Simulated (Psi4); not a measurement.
# Si3NH9 (trisilylamine): PBE0/cc-pVDZ, part 2 of 2

Psi4 1.11. Earlier steps stand in the parts before.

### 3 The doublet cation at the same level

The input, h9nsi3.in:

```
memory 1.6 GB

molecule {
  1 2
  Si    -0.98161824     2.72258512    -1.54173306
  N     -0.00130391    -0.00017008     0.00066140
  Si     1.48317045     0.21176271     2.91694345
  Si    -0.50189236    -2.93457460    -1.37471906
  H     -2.16961346     1.92614115    -3.96220766
  H     -2.85868320     4.14930945    -0.01358713
  H      1.18268510     4.42859207    -2.08888436
  H      0.03811578    -1.14834877     4.90593689
  H      4.07825574    -0.86139386     2.82865545
  H      1.63038011     2.94013039     3.57951923
  H     -3.23857484    -3.42707502    -1.77689058
  H      0.53972468    -4.86625264     0.38257505
  H      0.79933525    -3.14070592    -3.85630741
  units bohr
  symmetry c1
}

set globals {
  basis                cc-pVDZ
  reference            uks
  puream               true
  scf_type             pk
  dft_radial_points    150
  dft_spherical_points 974
  maxiter              100
}

e = energy('pbe0')
print_variables()
```

Launch:

```console
$ psi4 h9nsi3.in h9nsi3.out -n 1
```

h9nsi3.out:

```text
Psi4 1.11 release

   => Loading Basis Set <=

    Name: CC-PVDZ
    Role: ORBITAL
    Keyword: BASIS

         ---------------------------------------------------------
                                   SCF
                              UKS Reference
                        1 Threads,   1525 MiB Core
         ---------------------------------------------------------

  ==> Geometry <==

    Molecular point group: c1
    Full point group: C1

    Geometry (in Bohr), charge = 1, multiplicity = 2:

       Center              X                  Y                   Z               Mass
    ------------   -----------------  -----------------  -----------------  -----------------
         SI          -0.981373976657     2.722662930114    -1.541936862136    27.976926534650
         N           -0.001059646657    -0.000092269886     0.000457597864    14.003074004430
         SI           1.483414713343     0.211840520114     2.916739647864    27.976926534650
         SI          -0.501648096657    -2.934496789886    -1.374922862136    27.976926534650
         H           -2.169369196657     1.926218960114    -3.962411462136     1.007825032230
         H           -2.858438936657     4.149387260114    -0.013790932136     1.007825032230
         H            1.182929363343     4.428669880114    -2.089088162136     1.007825032230
         H            0.038360043343    -1.148270959886     4.905733087864     1.007825032230
         H            4.078500003343    -0.861316049886     2.828451647864     1.007825032230
         H            1.630624373343     2.940208200114     3.579315427864     1.007825032230
         H           -3.238330576657    -3.426997209886    -1.777094382136     1.007825032230
         H            0.539968943343    -4.866174829886     0.382371247864     1.007825032230
         H            0.799579513343    -3.140628109886    -3.856511212136     1.007825032230

  Running in c1 symmetry.

  Rotational constants: A =      0.10378  B =      0.10377  C =      0.05485 [cm^-1]
  Rotational constants: A =   3111.11123  B =   3110.82941  C =   1644.24848 [MHz]
  Nuclear repulsion =  292.486262596805659

  Charge       = 1
  Multiplicity = 2
  Electrons    = 57
  Nalpha       = 29
  Nbeta        = 28

  ==> Algorithm <==

  SCF Algorithm Type is PK.
  DIIS enabled.
  MOM disabled.
  Fractional occupation disabled.
  Guess Type is SAD.
  Energy threshold   = 1.00e-06
  Density threshold  = 1.00e-06
  Integral threshold = 1.00e-12

  ==> Primary Basis <==

  Basis Set: CC-PVDZ
    Blend: CC-PVDZ
    Number of shells: 57
    Number of basis functions: 113
    Number of Cartesian functions: 117
    Spherical Harmonics?: true
    Max angular momentum: 2

  ==> DFT Potential <==

   => LibXC <=

    Version 7.1.2

   => Composite Functional: PBE0 <=

    PBE0 Hyb-GGA Exchange-Correlation Functional

    Deriv               =              1
    GGA                 =           TRUE
    Meta                =          FALSE

    Exchange Hybrid     =           TRUE
    MP2 Hybrid          =          FALSE

   => Exchange Functionals <=

    0.7500   Perdew, Burke & Ernzerhof

   => Exact (HF) Exchange <=

    0.2500               HF

   => Correlation Functionals <=

    1.0000   Perdew, Burke & Ernzerhof

   => LibXC Density Thresholds  <==

    XC_HYB_GGA_XC_PBEH:  1.00E-15

   => Molecular Quadrature <=

    Radial Scheme          =       TREUTLER
    Pruning Scheme         =           NONE
    Nuclear Scheme         =       TREUTLER

    Blocking Scheme        =         OCTREE
    BS radius alpha        =              1
    Pruning alpha          =              1
    Radial Points          =            150
    Spherical Points       =            974
    Total Points           =        1774633
    Total Blocks           =          11677
    Max Points             =            256
    Max Functions          =            113
    Weights Tolerance      =       1.00E-15

  ==> Integral Setup <==

  Using in-core PK algorithm.
   Calculation information:
      Number of atoms:                  13
      Number of AO shells:              57
      Number of primitives:            217
      Number of atomic orbitals:       117
      Number of basis functions:       113

      Integral cutoff                 1.00e-12
      Number of threads:                 1

  Performing in-core PK
  Using 41492922 doubles for integral storage.
  We computed 1300941 shell quartets total.
  Whereas there are 1367031 unique shell quartets.

  ==> DiskJK: Disk-Based J/K Matrices <==

    J tasked:                  Yes
    K tasked:                  Yes
    wK tasked:                  No
    Memory [MiB]:             1029
    Schwarz Cutoff:          1E-12

  Cached 2.3% of DFT collocation blocks in 0.112 [GiB].

  Minimum eigenvalue in the overlap matrix is 9.5753790116E-03.
  Reciprocal condition number of the overlap matrix is 1.9151388202E-03.
    Using symmetric orthogonalization.

  ==> Pre-Iterations <==

  SCF Guess: Superposition of Atomic Densities via on-the-fly atomic UHF (no occupation information).

   -------------------------
    Irrep   Nso     Nmo
   -------------------------
     A        113     113
   -------------------------
    Total     113     113
   -------------------------

  ==> Iterations <==

                        Total Energy        Delta E     RMS |[F,P]|

   @UKS iter SAD:  -927.78572544946098   -9.27786e+02   0.00000e+00
   @UKS iter   1:  -927.74120617010954    4.45193e-02   4.81450e-03 ADIIS/DIIS
   @UKS iter   2:  -927.44580347871624    2.95403e-01   8.03137e-03 ADIIS/DIIS
   @UKS iter   3:  -927.87864949651600   -4.32846e-01   4.16192e-04 ADIIS/DIIS
   @UKS iter   4:  -927.88088906196185   -2.23957e-03   3.01632e-04 ADIIS/DIIS
   @UKS iter   5:  -927.88167419559454   -7.85134e-04   9.87274e-05 DIIS
   @UKS iter   6:  -927.88178595709030   -1.11761e-04   2.64283e-05 DIIS
   @UKS iter   7:  -927.88179439369969   -8.43661e-06   3.41282e-06 DIIS
   @UKS iter   8:  -927.88179461795028   -2.24251e-07   1.19941e-06 DIIS
   @UKS iter   9:  -927.88179465077496   -3.28247e-08   3.82247e-07 DIIS
  Energy and wave function converged.

  ==> Post-Iterations <==

   Electrons on quadrature grid:
      Nalpha   =   29.0000001003 ; deviation = 1.003e-07
      Nbeta    =   28.0000001766 ; deviation = 1.766e-07
      Ntotal   =   57.0000002769 ; deviation = 2.769e-07

   @Spin Contamination Metric:   8.041786459E-03
   @S^2 Expected:                7.500000000E-01
   @S^2 Observed:                7.580417865E-01
   @S   Expected:                5.000000000E-01
   @S   Observed:                5.000000000E-01

    Orbital Energies [Eh]
    ---------------------

    Alpha Occupied:

       1A    -66.476665     2A    -66.476664     3A    -66.476664
       4A    -14.664564     5A     -5.549089     6A     -5.549086
       7A     -5.549073     8A     -3.884854     9A     -3.884841
      10A     -3.884839    11A     -3.881470    12A     -3.881464
      13A     -3.881462    14A     -3.881142    15A     -3.881139
      16A     -3.881129    17A     -1.143213    18A     -0.796253
      19A     -0.796240    20A     -0.710237    21A     -0.655994
      22A     -0.635196    23A     -0.635184    24A     -0.553356
      25A     -0.553344    26A     -0.545458    27A     -0.545440
      28A     -0.526833    29A     -0.517423

    Alpha Virtual:

      30A     -0.191475    31A     -0.123319    32A     -0.123295
      33A     -0.122928    34A     -0.122898    35A     -0.117699
      36A     -0.105204    37A     -0.105204    38A     -0.090524
      39A     -0.077473    40A     -0.046036    41A     -0.046010
      42A      0.072922    43A      0.072943    44A      0.081344
      45A      0.100115    46A      0.100123    47A      0.124266
      48A      0.124284    49A      0.126875    50A      0.153163
      51A      0.182673    52A      0.182679    53A      0.196336
      54A      0.201347    55A      0.201364    56A      0.212465
      57A      0.264722    58A      0.293784    59A      0.293804
      60A      0.316956    61A      0.316968    62A      0.338984
      63A      0.370928    64A      0.402943    65A      0.410367
      66A      0.410391    67A      0.461226    68A      0.461235
      69A      0.616869    70A      0.645866    71A      0.645888
      72A      0.678337    73A      0.690928    74A      0.690974
      75A      0.750247    76A      0.755388    77A      0.755440
      78A      0.761261    79A      0.956806    80A      0.956844
      81A      1.052179    82A      1.054035    83A      1.054050
      84A      1.093164    85A      1.140750    86A      1.140785
      87A      1.191247    88A      1.302131    89A      1.302212
      90A      1.302962    91A      1.392492    92A      1.392568
      93A      1.407330    94A      1.407391    95A      1.421861
      96A      1.491771    97A      1.499789    98A      1.555157
      99A      1.555236   100A      1.691250   101A      1.704213
     102A      1.704229   103A      1.715013   104A      1.715073
     105A      1.808869   106A      1.831796   107A      1.831830
     108A      1.845881   109A      1.848905   110A      1.848934
     111A      2.062558   112A      2.062587   113A      2.094141

    Beta Occupied:

       1A    -66.476913     2A    -66.476911     3A    -66.476911
       4A    -14.650566     5A     -5.549454     6A     -5.549451
       7A     -5.549438     8A     -3.885334     9A     -3.885322
      10A     -3.885320    11A     -3.881786    12A     -3.881781
      13A     -3.881780    14A     -3.881484    15A     -3.881481
      16A     -3.881471    17A     -1.106284    18A     -0.790283
      19A     -0.790270    20A     -0.699893    21A     -0.624177
      22A     -0.624168    23A     -0.597095    24A     -0.541182
      25A     -0.541167    26A     -0.535884    27A     -0.535863
      28A     -0.522301

    Beta Virtual:

      29A     -0.406469    30A     -0.187169    31A     -0.121578
      32A     -0.121555    33A     -0.119861    34A     -0.119832
      35A     -0.117314    36A     -0.103268    37A     -0.103267
      38A     -0.084557    39A     -0.058674    40A     -0.042073
      41A     -0.042047    42A      0.072918    43A      0.072939
      44A      0.084618    45A      0.101775    46A      0.101782
      47A      0.126121    48A      0.126138    49A      0.127296
      50A      0.158414    51A      0.188740    52A      0.188748
      53A      0.203710    54A      0.203728    55A      0.208124
      56A      0.219129    57A      0.264234    58A      0.294851
      59A      0.294871    60A      0.317075    61A      0.317086
      62A      0.349314    63A      0.375928    64A      0.402730
      65A      0.415562    66A      0.415587    67A      0.462672
      68A      0.462681    69A      0.627400    70A      0.649728
      71A      0.649751    72A      0.680667    73A      0.700700
      74A      0.700748    75A      0.757602    76A      0.757653
      77A      0.770317    78A      0.796983    79A      0.964775
      80A      0.964812    81A      1.060756    82A      1.062253
      83A      1.062269    84A      1.113763    85A      1.155147
      86A      1.155180    87A      1.202379    88A      1.309915
      89A      1.309994    90A      1.313356    91A      1.400318
      92A      1.400400    93A      1.415403    94A      1.415463
      95A      1.435411    96A      1.501057    97A      1.506562
      98A      1.561599    99A      1.561680   100A      1.698826
     101A      1.710887   102A      1.710905   103A      1.738379
     104A      1.738448   105A      1.811875   106A      1.851971
     107A      1.851999   108A      1.853885   109A      1.853915
     110A      1.855591   111A      2.069081   112A      2.069110
     113A      2.142807

    Final Occupation by Irrep:
              A
    DOCC [    28 ]
    SOCC [     1 ]
    NA   [    29 ]
    NB   [    28 ]

  @UKS Final Energy:  -927.88179465077496

   => Energetics <=

    Nuclear Repulsion Energy =            292.4862625968056591
    One-Electron Energy =               -1854.0842914766421927
    Two-Electron Energy =                 688.4024033162593241
    DFT Exchange-Correlation Energy =     -54.6861690871978396
    Empirical Dispersion Energy =           0.0000000000000000
    VV10 Nonlocal Energy =                  0.0000000000000000
    Total Energy =                       -927.8817946507749639

  UHF NO Occupations:
  HONO-2 :   27  A 1.9995224
  HONO-1 :   28  A 1.9979467
  HONO-0 :   29  A 1.0000000
  LUNO+0 :   30  A 0.0020533
  LUNO+1 :   31  A 0.0004776
  LUNO+2 :   32  A 0.0003425
  LUNO+3 :   33  A 0.0003421

Computation Completed

Properties will be evaluated at   0.000000,   0.000000,   0.000000 [a0]

Properties computed using the SCF density matrix

 Multipole Moments:

 ------------------------------------------------------------------------------------
     Multipole            Electronic (a.u.)      Nuclear  (a.u.)        Total (a.u.)
 ------------------------------------------------------------------------------------

 L = 1.  Multiply by 2.5417464519 to convert [e a0] to [Debye]
 Dipole X            :         -0.0017058            0.0019030            0.0001972
 Dipole Y            :         -0.0008126            0.0005445           -0.0002681
 Dipole Z            :          0.0014110           -0.0015026           -0.0000916
 Magnitude           :                                                    0.0003452

 ------------------------------------------------------------------------------------

	total time  =        196 seconds =       3.27 minutes

  Variable Map:
  ----------------------------------------------------------------------------
  "CURRENT ENERGY"              =>    -927.881794650775
  "CURRENT REFERENCE ENERGY"    =>    -927.881794650775
  "DD SOLVATION ENERGY"         =>       0.000000000000
  "DFT FUNCTIONAL TOTAL ENERGY" =>    -927.881794650775
  "DFT TOTAL ENERGY"            =>    -927.881794650775
  "DFT VV10 ENERGY"             =>       0.000000000000
  "DFT XC ENERGY"               =>     -54.686169087198
  "GRID ELECTRONS ALPHA"        =>      29.000000100306
  "GRID ELECTRONS BETA"         =>      28.000000176601
  "GRID ELECTRONS TOTAL"        =>      57.000000276907
  "NUCLEAR REPULSION ENERGY"    =>     292.486262596806
  "ONE-ELECTRON ENERGY"         =>   -1854.084291476642
  "PCM POLARIZATION ENERGY"     =>       0.000000000000
  "PE ENERGY"                   =>       0.000000000000
  "SCF ITERATION ENERGY"        =>    -927.881794650775
  "SCF ITERATIONS"              =>       9.000000000000
  "SCF TOTAL ENERGY"            =>    -927.881794650775
  "TWO-ELECTRON ENERGY"         =>     688.402403316259
  "XC GRID RADIAL POINTS"       =>     150.000000000000
  "XC GRID SPHERICAL POINTS"    =>     974.000000000000
  "XC GRID TOTAL POINTS"        => 1774633.000000000000

  Array Variable Map:
  ----------------------------------------------------------------------------
  "CURRENT DIPOLE"              =>       0.000197207480 ... -0.000091643529 1 by 3
  "SCF DIPOLE"                  =>       0.000197207480 ... -0.000091643529 1 by 3
  "SCF TOTAL ENERGIES"          =>    -927.785725449461 ... -927.881794650775 1 by 10

    Psi4 run time: 0:03:15.30
```

Wall time 3.3 min (1 thread of Intel Xeon at 2.60GHz (Ice Lake), shared host); peak memory 0.89 GiB.

### 4 Results

What follows sums up all 2 parts.

At PBE0/cc-pVDZ:

| quantity | value |
| --- | --- |
| singlet Si3NH9: total energy | -928.22256 Eh |
| singlet Si3NH9: dipole moment | 0.00 D |
| singlet Si3NH9: HOMO energy | -7.47 eV |
| singlet Si3NH9: LUMO energy | -0.03 eV |
| singlet Si3NH9: HOMO–LUMO gap | 7.44 eV |
| doublet cation: total energy | -927.88179 Eh |
| doublet cation: HOMO energy (highest over α and β) | -14.08 eV |
| doublet cation: LUMO energy (lowest over α and β) | -11.06 eV |
| doublet cation: ⟨S²⟩ | 0.758 |
| vertical ionisation energy (to the doublet cation) | 9.273 eV |

What this shows: The vertical ionisation energy comes to 9.27 eV (214 kcal/mol). −ε(HOMO) before ionisation, 7.47 eV, is 1.80 eV below this ionisation energy.
